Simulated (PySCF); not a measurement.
# C4MnN4O4 ([Mn(NCO)4]2-): the cost of one run

Computed with PySCF 2.14.0 and routines of our own; the level stands in each step. Atoms count from 0.

### 1 The system as given

13 atoms, charge -2, states of the metal's open shell are computed; geometry from: model start, shaken.

### 2 Geometry optimisation at PBE0-D3(BJ)/def2-SVP

The job: settings as JSON, then the geometry in Å.

```
{"job": {"xc": "PBE0", "basis": "def2-SVP", "d3": "d3bj", "grid": 1, "maxiter": 45, "solvent": "water", "kind": "geom"}, "charge": -2, "metal": "Mn", "open_shell": "d5"}
Mn     0.000020     0.004480    -0.004110
N      1.187530     1.194070     1.186010
C      1.888840     1.908040     1.880550
O      2.571450     2.588100     2.586110
N     -1.199310    -1.214850     1.200450
C     -1.877510    -1.908100     1.881070
O     -2.609270    -2.600100     2.553130
N     -1.204410     1.181880    -1.196820
C     -1.885580     1.885130    -1.925690
O     -2.588840     2.580030    -2.579060
N      1.177940    -1.208050    -1.215570
C      1.875800    -1.872020    -1.900050
O      2.580270    -2.567490    -2.589510
```

On the command line:

```
$ OMP_NUM_THREADS=1 python lf_run.py task.json out
```

One launch serves the whole session: the jobs run in the order shown.

Q: Estimate the wall time and peak memory of this first job on 1 thread of Intel Xeon Platinum 8488C, shared host.

About 4.9 min, with a peak of 1.4 GiB.
